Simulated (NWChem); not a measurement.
# CH3FSn (SMILES [CH3][Sn][F]): HF/SBKJC-VDZ (core potential)

Aim: the vertical ionisation energy of CH3FSn at HF/SBKJC-VDZ (core potential), from 2 runs. 

Program for the calculation: NWChem 7.3.0.

## Step 1: Starting point

CH3FSn: 6 atoms, total charge 0, spin state singlet. SMILES: `[CH3][Sn][F]`. The coordinates come from a PBE0-D4/def2-TZVP relaxation.

Bond lengths: C1–Sn2 2.175 Å, Sn2–F3 1.952 Å, C1–H4 1.094 Å, C1–H5 1.094 Å, C1–H6 1.092 Å. Angles: C1–Sn2–F3 92.9°, Sn2–C1–H4 108.9°, Sn2–C1–H5 108.8°, Sn2–C1–H6 113.1°, H4–C1–H5 107.3°, H4–C1–H6 109.3°, H5–C1–H6 109.2°.

## Step 2: A single-point energy at HF/SBKJC-VDZ (core potential)

Input file ch3fsn.nw:

```
START ch3fsn
TITLE "CH3FSn energy"
memory total 2200 mb

GEOMETRY units angstrom noautosym nocenter noautoz
  C     -0.389800     0.421200    -0.282900
  Sn     0.257100    -0.620500     1.513600
  F      1.621600    -1.634100     0.554100
  H     -0.684900    -0.317800    -1.033900
  H      0.458100     0.979400    -0.691900
  H     -1.220000     1.107700    -0.105200
END

BASIS spherical bse
  * library SBKJC-VDZ
END

ECP bse
  C library SBKJC-VDZ
  Sn library SBKJC-VDZ
  F library SBKJC-VDZ
END

SCF
  thresh 1e-08
  maxiter 80
  print low
END

TASK scf energy
```

The run is started by

```
$ nwchem ch3fsn.nw > ch3fsn.out
```

Output:

```text
[...]
  functions       =    30
[...]
  wavefunction    = RHF
[...]
         Total SCF energy =    -34.372670242790
      One-electron energy =   -113.929417264442
      Two-electron energy =     50.807550640171
 Nuclear repulsion energy =     28.749196381482
        Time for solution =      0.9s
 Task  times  cpu:        0.9s     wall:        0.9s
[...]
```

Wall time 1.5 s (1 thread of Intel Xeon Platinum 8488C (Sapphire Rapids), shared host); peak memory 0.099 GiB.

## Step 3: The doublet cation, same level

Input file ch3fsn.nw:

```
start ch3fsn
memory total 2200 mb
charge 1

geometry noautosym nocenter noautoz
   C     -0.389800     0.421200    -0.282900
   Sn     0.257100    -0.620500     1.513600
   F      1.621600    -1.634100     0.554100
   H     -0.684900    -0.317800    -1.033900
   H      0.458100     0.979400    -0.691900
   H     -1.220000     1.107700    -0.105200
end

basis "ao basis" spherical bse
   * library SBKJC-VDZ
end

ecp bse
   C library SBKJC-VDZ
   Sn library SBKJC-VDZ
   F library SBKJC-VDZ
end

scf
   doublet
   uhf
   thresh 1e-08
   maxiter 80
   print low
end

task scf
```

The run is started by

```
$ nwchem ch3fsn.nw > ch3fsn.out
```

Output:

```text
[...]
  functions       =    30
[...]
  wavefunction    = UHF
[...]
         Total SCF energy =    -34.067064985509
      One electron energy =   -109.695523963889
      Two electron energy =     46.879262596898
 Nuclear repulsion energy =     28.749196381482
                       Sz =      0.5000
                 Sz(Sz+1) =      0.7500
                      S^2 =      0.7905
[...]
```

Run time: 1.7 s. Hardware: 1 thread of Intel Xeon Platinum 8488C (Sapphire Rapids), shared host; peak memory 0.1 GiB.

## Step 4: Summary of results

Level: HF/SBKJC-VDZ (core potential).

| quantity | value |
| --- | --- |
| singlet CH3FSn: total energy | -34.37267 Eh |
| doublet cation: total energy | -34.06706 Eh |
| doublet cation: ⟨S²⟩ | 0.790 |
| vertical ionisation energy (to the doublet cation) | 8.316 eV |

The vertical ionisation energy comes to 8.32 eV (802 kJ/mol).
